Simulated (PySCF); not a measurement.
# ThO₂: relaxation and vibrations of the singlet

The task is one start of a wider search on ThO₂: the singlet, from a bent start. It is relaxed, tested by its Hessian and followed downhill if it is a saddle.

Method: B3LYP, basis Th Stuttgart RSC 1997 with ECP60, O def2-TZVP, scalar-relativistic core potentials, no spin–orbit coupling, density fitting; program: PySCF 2.14.0.

**1. The system as given**

3 atoms, charge 0, spin multiplicity 1.

Bond lengths: Th1–O2 2.000 Å, Th1–O3 2.000 Å. Angles: O2–Th1–O3 110.0°.

Coordinates in bohr (charge 0 multiplicity 1):
```
Th    0.0000    0.0000    0.0000
O     3.0959    0.0000    2.1679
O    -3.0959    0.0000    2.1679
```

**2. The SCF at the typed geometry**

One driver script runs all steps and calls PySCF; scf.py shows how it sets up the SCF of each step. The optimiser is the driver's own. After this first run the driver tries any further starts and a stability analysis.

scf.py

```python
from pyscf import gto, scf, dft
mol = gto.M(atom='''
Th     0.000000     0.000000     0.000000
O      1.638300     0.000000     1.147200
O     -1.638300     0.000000     1.147200''',
    basis={'Th': 'Stuttgart RSC 1997', 'O': 'def2-TZVP'},
    ecp={'Th': 'Stuttgart RSC 1997'},
    charge=0, spin=0)
mf = dft.RKS(mol, xc='B3LYP')
mf.grids.atom_grid = (50, 194)
mf.grids.prune = None
aux = {'Th': 'AutoAux', 'O': 'def2-universal-JKFIT'}  # AutoAux: made from the orbital basis by basis_set_exchange (get_aux=1)
mf = mf.density_fit(auxbasis=aux)
mf.conv_tol = 1e-08
mf.diis_space = 10
mf.max_cycle = 60
mf.verbose = 4
# dm0: spherical densities of the free atoms in this basis, scaled to the electron count
mf.diis, mf.max_cycle = scf.ADIIS(), 15
mf.kernel(dm0)
mf.diis, mf.max_cycle = True, 60
mf.kernel(mf.make_rdm1())
```

Command:

```console
$ OMP_NUM_THREADS=4 python axn.py task.json out
```

Output, shortened:

```text
[... the frontier levels of the middle cycles are left out ...]
init E= -558.125684929559
  HOMO = -0.436385917243555  LUMO = -0.162740451888823  gap/eV = 7.44627
cycle= 1 E= -557.676268704685  delta_E= 0.449  |g|= 1.75  |ddm|= 4.36
  HOMO = -0.12777475018155  LUMO = -0.103644993963693  gap/eV = 0.65660
cycle= 2 E= -537.832236585895  delta_E= 19.8  |g|= 6.89  |ddm|= 5.28
  HOMO = -0.10346003040968  LUMO = -0.0779497382464527  gap/eV = 0.69417
cycle= 3 E= -555.067509502171  delta_E= -17.2  |g|= 3.56  |ddm|= 3.66
cycle= 4 E= -558.181734283865  delta_E= -3.11  |g|= 0.937  |ddm|= 3.04
cycle= 5 E= -558.236772951111  delta_E= -0.055  |g|=  0.7  |ddm|= 0.88
cycle= 6 E= -558.326889180599  delta_E= -0.0901  |g|= 0.121  |ddm|= 1.21
cycle= 7 E= -558.316569076276  delta_E= 0.0103  |g|= 0.262  |ddm|= 0.834
cycle= 8 E= -558.328562023838  delta_E= -0.012  |g|= 0.0697  |ddm|= 0.241
cycle= 9 E= -558.329204150795  delta_E= -0.000642  |g|= 0.0305  |ddm|= 0.269
cycle= 10 E= -558.329061507574  delta_E= 0.000143  |g|= 0.0413  |ddm|= 0.124
cycle= 11 E= -558.329232732157  delta_E= -0.000171  |g|= 0.0244  |ddm|= 0.0317
cycle= 12 E= -558.329306517342  delta_E= -7.38e-05  |g|= 0.0132  |ddm|= 0.0491
cycle= 13 E= -558.329319093724  delta_E= -1.26e-05  |g|= 0.0105  |ddm|= 0.0117
cycle= 14 E= -558.329336785552  delta_E= -1.77e-05  |g|= 0.00418  |ddm|= 0.0165
cycle= 15 E= -558.329336464171  delta_E= 3.21e-07  |g|= 0.00454  |ddm|= 0.0179
SCF not converged.
init E= -558.329336464171
cycle= 1 E= -558.329334072992  delta_E= 2.39e-06  |g|= 0.00625  |ddm|= 0.0215
cycle= 2 E= -558.329329423242  delta_E= 4.65e-06  |g|= 0.00864  |ddm|= 0.0285
cycle= 3 E= -558.329339034736  delta_E= -9.61e-06  |g|= 0.00095  |ddm|= 0.0159
cycle= 4 E= -558.329339205168  delta_E= -1.7e-07  |g|= 3.4e-05  |ddm|= 0.000657
cycle= 5 E= -558.329339205341  delta_E= -1.73e-10  |g|= 1.93e-07  |ddm|= 0.000116
  HOMO = -0.235292561929589  LUMO = -0.109858462654405  gap/eV = 3.41324
Extra cycle  E= -558.329339205341  delta_E= -2.27e-13  |g|= 3.33e-07  |ddm|= 1.6e-06
converged SCF energy = -558.329339205341
```

This step, with its further starts and checks, took 20 s on 4 threads of Arm Neoverse V2, shared host.

Energies from each starting density:

```tsv
start	energy (Eh)
the minimal-basis guess	-558.329339
a thermally smeared density	-558.329339
a smeared PBE density	-558.329339
```

No lower closed-shell solution turned up from the other starts or in the test of internal stability.

**3. Relaxation: bent start, singlet**

The program finds C2v symmetry in the start, which this walk keeps. Threshold on the gradient: 0.0003 Eh/bohr, with a further test on the energy change.

scf.py, as its differences from that of step 2:

```diff
@@ -3,3 +3,3 @@
-Th     0.000000     0.000000     0.000000
-O      1.638300     0.000000     1.147200
-O     -1.638300     0.000000     1.147200''',
+Th     0.000000     0.000000    -0.138996
+O      1.638300     0.000000     1.008204
+O     -1.638300     0.000000     1.008204''',
@@ -18,5 +18 @@
-# dm0: spherical densities of the free atoms in this basis, scaled to the electron count
-mf.diis, mf.max_cycle = scf.ADIIS(), 15
-mf.kernel(dm0)
-mf.diis, mf.max_cycle = True, 60
-mf.kernel(mf.make_rdm1())
+mf.kernel()
```

Energy and gradient, step by step:

```tsv
step	energy (Eh)	change (kJ/mol)	largest symmetric gradient (Eh/bohr)
0	-558.329339	0.00	0.07956
1	-558.342470	-34.47	0.01324
2	-558.342858	-35.49	0.00227
3	-558.342958	-35.76	0.00129
4	-558.343016	-35.91	0.00031
5	-558.343016	-35.91	0.00004
```

The walk took 19 s.

Geometry (Å) and forces (eV/Å) at some steps:

```
step 0
Th   0.000   0.000  -0.139   0.000   0.000   4.091
O    1.638   0.000   1.008  -2.442   0.000  -2.046
O   -1.638   0.000   1.008   2.442   0.000  -2.046
step 1
Th   0.000   0.000  -0.067   0.000   0.000   0.681
O    1.606   0.000   0.972  -0.315   0.000  -0.341
O   -1.606   0.000   0.972   0.315   0.000  -0.341
step 3
Th   0.000   0.000  -0.033   0.000   0.000   0.004
O    1.623   0.000   0.955   0.066   0.000  -0.002
O   -1.623   0.000   0.955  -0.066   0.000  -0.002
step 5
Th   0.000   0.000  -0.017   0.000   0.000   0.002
O    1.639   0.000   0.947  -0.001   0.000  -0.001
O   -1.639   0.000   0.947   0.001   0.000  -0.001
```

It settles in C2v symmetry, 35.9 kJ/mol below the start, after 5 steps: Th–O 1.902 Å (×2); O–Th–O 119.0°.

**4. Is it a minimum? Harmonic modes**

On the finer grid the gradient is checked again; gradients at displacements of ±0.02 bohr then give force constants and infrared intensities.

scf.py, as its differences from that of step 3:

```diff
@@ -3,3 +3,3 @@
-Th     0.000000     0.000000    -0.138996
-O      1.638300     0.000000     1.008204
-O     -1.638300     0.000000     1.008204''',
+Th     0.000000     0.000000    -0.121053
+O      1.635503     0.000000     0.849941
+O     -1.635503     0.000000     0.849941''',
@@ -10 +10 @@
-mf.grids.atom_grid = (50, 194)
+mf.grids.atom_grid = (75, 302)
@@ -14 +14 @@
-mf.conv_tol = 1e-08
+mf.conv_tol = 1e-10
```

The driver hands on the density of the step before, so the log starts near convergence.

Log of the central SCF (cycles and frontier levels):

```text
init E= -558.343228500487
  HOMO = -0.232872134150266  LUMO = -0.097222675590352  gap/eV = 3.69121
cycle= 1 E= -558.343228500482  delta_E= 5.23e-12  |g|= 6.67e-06  |ddm|= 6.47e-06
  HOMO = -0.232871086329883  LUMO = -0.0972229316223761  gap/eV = 3.69117
Extra cycle  E= -558.343228500422  delta_E= 6.05e-11  |g|= 1.94e-05  |ddm|= 1.36e-05
converged SCF energy = -558.343228500422
```

The whole step took 47 s.

Geometry: C2v; Th–O 1.902 Å (×2); O–Th–O 118.6°.

Modes, for the most abundant isotopes:

| symmetry | ω (cm⁻¹) | IR (km/mol) | μ (u) |
| --- | --- | --- | --- |
| a1 | 154 | 36.5 | 17.37 |
| b2 | 767 | 381 | 17.50 |
| a1 | 820 | 117 | 16.55 |

Every mode is real; the point is a minimum.

Properties at this point:

```yaml
Dipole_moment: 6.81 D
Highest_occupied_level: -6.34 eV
Lowest_empty_level: -2.65 eV
Rotational_constants: 0.636, 0.197, 0.1504 cm⁻¹
Zero-point_energy: 10.4 kJ/mol
Principal_polarisabilities: 32.5, 47.3, 57.6 bohr³
Principal_traceless_quadrupole_moments_about_the_centre_of_mass: -19.62, 4.06, 15.56 D Å
Entropy_at_298.15_K_and_1_bar: 285.7 J/(mol K)
Heat_capacity_Cp_at_298.15_K: 46.7 J/(mol K)
Enthalpy_at_298.15_K_above_0_K: 12.01 kJ/mol
Rotational_symmetry_number: 2
```

Charges (e) and bond orders:

```csv
atom,Mulliken,Löwdin,polar tensor,Mayer order to Th1
Th1,1.32,0.68,2.19,–
"O2,3",-0.66,-0.34,-1.09,2.00
```

Mulliken populations on Th1 (outside its core potential): s 4.03, p 12.00, d 11.70, f 0.94.

**5. Would spin polarisation lower it?**

At the lowest minimum the closed shell is tested against spin polarisation, on the (50, 194) grid. It is stable.

**6. Results**

```
                            quantity                             value
                             minimum                      singlet, C2v
                            geometry  Th–O 1.902 Å (×2); O–Th–O 118.6°
                  wavenumbers (cm⁻¹)      154 (a1), 767 (b2), 820 (a1)
                       dipole moment                            6.81 D
highest occupied, lowest empty level                   -6.34, -2.65 eV
          polar-tensor charge of Th1                           +2.19 e
                   zero-point energy                       10.4 kJ/mol
                 entropy at 298.15 K                   285.7 J/(mol K)
```

What this shows: The bent start keeps its C2v symmetry and ends in a minimum. In the infrared the band at 767 cm⁻¹ (b2, stretch) leads. With 6.8 D the molecule is strongly polar. Only this shape and spin were tried, so other structures or states may lie lower. With an element this heavy the missing spin–orbit coupling can shift these numbers.

The search up to here took 92 s on 4 threads of Arm Neoverse V2, shared host.
